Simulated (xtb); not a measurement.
# C2H6O2Se (SMILES CO[Se](C)=O): GFN2-xTB

Aim: the vertical ionisation energy of C2H6O2Se at GFN2-xTB, from 2 runs. 

The results are computed with xtb 6.7.1.

6 further runs of the same task are left out: 6 set aside as unsound or not needed.

### Step 1. The molecule

The species is C2H6O2Se (11 atoms), meant as a singlet with charge 0. As SMILES, `CO[Se](C)=O`. The shape comes from GFN2-xTB, which is rough for such elements, and wasn't checked as a minimum. This is one conformer, not always the lowest.

Bond lengths: C1–O2 1.402 Å, O2–Se3 1.849 Å, Se3–C4 1.971 Å, Se3–O5 1.584 Å, C1–H6 1.091 Å, C1–H7 1.093 Å, C1–H8 1.099 Å, C4–H9 1.087 Å, C4–H10 1.087 Å, C4–H11 1.084 Å. Some angles: C1–O2–Se3 116.9°, O2–Se3–C4 96.0°, O2–Se3–O5 103.1°, C4–Se3–O5 103.2°, O2–C1–H6 108.6°, O2–C1–H7 109.9°, O2–C1–H8 110.5°, Se3–C4–H9 107.3°, Se3–C4–H10 108.4°, Se3–C4–H11 108.8°.

### Step 2. Energy and forces at GFN2-xTB

Contents of struc.tmol:

```
$coord
     -0.556448754657      0.649102026548      3.325502239594  c
      1.412192332933     -0.418215288641      1.910947749005  o
      2.077262545234      1.017919874291     -1.203320904378  se
      0.250086355333     -1.536366236582     -3.205107788194  c
      0.239844039738      3.379869660199     -1.267741667966  o
      0.141672767563      1.057452944818      5.222447118016  h
     -2.140114836139     -0.671211822206      3.434237080805  h
     -1.207837349816      2.415032192749      2.448650420506  h
     -1.756632713668     -1.268346380326     -2.853146297482  h
      0.669000842640     -1.225619672649     -5.191247739698  h
      0.870974770840     -3.399617298202     -2.621239107468  h
$end
```

On the command line:

```sh
$ xtb struc.tmol --uhf 0 --json --grad > run.log 2> xtb.err
```

Log, shortened:

```text
* xtb version 6.7.1
[...]
          :  # basis functions                  32          :
[...]
          :  # electrons                        32          :
[...]
          :  Hamiltonian                  GFN2-xTB          :
[...]
          :  net charge                          0          :
          :  unpaired electrons                  0          :
[...]
   *** convergence criteria satisfied after 12 iterations ***
[...]
         ::                     SUMMARY                     ::
         :::::::::::::::::::::::::::::::::::::::::::::::::::::
         :: total energy             -18.613308804492 Eh    ::
         :: gradient norm              0.000572636357 Eh/a0 ::
         :: HOMO-LUMO gap              4.631818714299 eV    ::
         ::.................................................::
         :: SCC energy               -18.738968806206 Eh    ::
         :: -> isotropic ES            0.056449347828 Eh    ::
         :: -> anisotropic ES          0.000245880636 Eh    ::
         :: -> anisotropic XC          0.003097579450 Eh    ::
         :: -> dispersion             -0.006438484791 Eh    ::
         :: repulsion energy           0.125660001714 Eh    ::
         :: add. restraining           0.000000000000 Eh    ::
         :: total charge               0.000000000000 e     ::
         :::::::::::::::::::::::::::::::::::::::::::::::::::::
[...]
        16        2.0000           -0.4124690             -11.2239 (HOMO)
        17                         -0.2422528              -6.5920 (LUMO)
[...]
     #   Z          covCN         q      C6AA      α(0)
     1   6 c        3.710     0.044    19.971     6.387
     2   8 o        1.691    -0.325    19.436     5.952
     3  34 se       2.749     0.358   224.135    26.087
     4   6 c        3.740    -0.116    22.806     6.814
     5   8 o        0.855    -0.393    21.542     6.223
     6   1 h        0.924     0.052     2.291     2.367
     7   1 h        0.924     0.044     2.402     2.424
     8   1 h        0.923     0.080     1.980     2.200
     9   1 h        0.925     0.095     1.827     2.114
    10   1 h        0.925     0.079     1.988     2.205
    11   1 h        0.925     0.082     1.958     2.188
[...]
     #   Z sym  total        # sym  WBO       # sym  WBO       # sym  WBO
 ---------------------------------------------------------------------------
     1   6 c    3.934 --     2 o    0.989     7 h    0.978     6 h    0.975
                             8 h    0.946
     2   8 o    2.239 --     3 se   1.080     1 c    0.989     5 o    0.106
     3  34 se   4.133 --     5 o    1.907     2 o    1.080     4 c    0.994
     4   6 c    3.987 --     3 se   0.994    11 h    0.967    10 h    0.958
                             9 h    0.953
     5   8 o    2.139 --     3 se   1.907     2 o    0.106
     6   1 h    0.997 --     1 c    0.975
     7   1 h    0.998 --     1 c    0.978
     8   1 h    0.994 --     1 c    0.946
     9   1 h    0.991 --     4 c    0.953
    10   1 h    0.994 --     4 c    0.958
    11   1 h    0.993 --     4 c    0.967
[...]
molecular dipole:
                 x           y           z       tot (Debye)
 q only:       -0.089      -0.899      -0.315
   full:       -0.132      -1.187      -0.311       3.137
molecular quadrupole (traceless):
[...]
          | TOTAL ENERGY              -18.613308804492 Eh   |
          | GRADIENT NORM               0.000572636357 Eh/α |
          | HOMO-LUMO GAP               4.631818714299 eV   |
           -------------------------------------------------
[...]
```

Standard error:

```text
normal termination of xtb
```

Wall time 0.038 s (1 thread of Intel Xeon Platinum 8559C (Emerald Rapids), shared host).

### Step 3. The doublet cation

Contents of input.inp:

```
$chrg 1
$spin 1
$end
```

Contents of coord:

```
$coord angs
    -0.2944600     0.3434900     1.7597800  C
     0.7473000    -0.2213100     1.0112300  O
     1.0992400     0.5386600    -0.6367700  Se
     0.1323400    -0.8130100    -1.6960700  C
     0.1269200     1.7885500    -0.6708600  O
     0.0749700     0.5595800     2.7636000  H
    -1.1325000    -0.3551900     1.8173200  H
    -0.6391600     1.2779800     1.2957700  H
    -0.9295700    -0.6711800    -1.5098200  H
     0.3540200    -0.6485700    -2.7470900  H
     0.4609000    -1.7990000    -1.3871000  H
$end
```

On the command line:

```sh
$ xtb coord --input input.inp --gfn 2 --grad --parallel 1 > out.txt
```

Log, shortened:

```text
* xtb version 6.7.1
[...]
          :  # basis functions                  32          :
[...]
          :  # electrons                        31          :
[...]
          :  Hamiltonian                  GFN2-xTB          :
[...]
          :  net charge                          1          :
          :  unpaired electrons                  1          :
[...]
   *** convergence criteria satisfied after 14 iterations ***
[...]
         ::                     SUMMARY                     ::
         :::::::::::::::::::::::::::::::::::::::::::::::::::::
         :: total energy             -18.093951575997 Eh    ::
         :: gradient norm              0.036502321564 Eh/a0 ::
         :: HOMO-LUMO gap              4.746276124079 eV    ::
         ::.................................................::
         :: SCC energy               -18.219611577714 Eh    ::
         :: -> isotropic ES            0.142883966880 Eh    ::
         :: -> anisotropic ES         -0.003487710625 Eh    ::
         :: -> anisotropic XC          0.005577717991 Eh    ::
         :: -> dispersion             -0.005624101781 Eh    ::
         :: repulsion energy           0.125660001718 Eh    ::
         :: add. restraining           0.000000000000 Eh    ::
         :: total charge               1.000000000204 e     ::
         :::::::::::::::::::::::::::::::::::::::::::::::::::::
[...]
        16        1.0000           -0.6250169             -17.0076 (HOMO)
        17                         -0.4505944             -12.2613 (LUMO)
[...]
molecular dipole:
                 x           y           z       tot (Debye)
 q only:        0.512      -0.574      -0.492
   full:        0.670      -0.661      -0.494       2.702
molecular quadrupole (traceless):
[...]
          | TOTAL ENERGY              -18.093951575997 Eh   |
          | GRADIENT NORM               0.036502321564 Eh/α |
          | HOMO-LUMO GAP               4.746276124079 eV   |
           -------------------------------------------------
[...]
```

Standard error:

```text
normal termination of xtb
```

It took 0.038 s on 1 thread of Intel Xeon Platinum 8559C (Emerald Rapids), shared host.

### Step 4. Summary of results

At GFN2-xTB:

| quantity | value |
| --- | --- |
| singlet C2H6O2Se: total energy | -18.61331 Eh |
| singlet C2H6O2Se: dipole moment | 3.14 D |
| singlet C2H6O2Se: HOMO energy | -11.22 eV |
| singlet C2H6O2Se: LUMO energy | -6.59 eV |
| singlet C2H6O2Se: HOMO–LUMO gap | 4.63 eV |
| singlet C2H6O2Se: dispersion energy | -16.90 kJ/mol |
| singlet C2H6O2Se: largest force on an atom | 0.014 eV/Å |
| singlet C2H6O2Se: mean polarisability (D4 model) | 65.0 bohr³ |
| doublet cation: total energy | -18.09395 Eh |
| doublet cation: HOMO energy (partly filled) | -17.01 eV |
| doublet cation: LUMO energy | -12.26 eV |
| doublet cation: dispersion energy | -14.77 kJ/mol |
| doublet cation: largest force on an atom | 0.992 eV/Å |
| doublet cation: mean polarisability (D4 model) | 61.3 bohr³ |
| vertical ionisation energy (to the doublet cation) | 14.132 eV |

In words: The vertical ionisation energy comes to 14.13 eV (326 kcal/mol). xTB total energies overstate such differences by several eV unless an empirical shift is taken off; none is applied here. Mulliken charges (singlet C2H6O2Se) run from -0.39 on O5 to +0.36 on Se3. Mulliken charges (doublet cation) run from -0.30 on O5 to +0.71 on Se3.
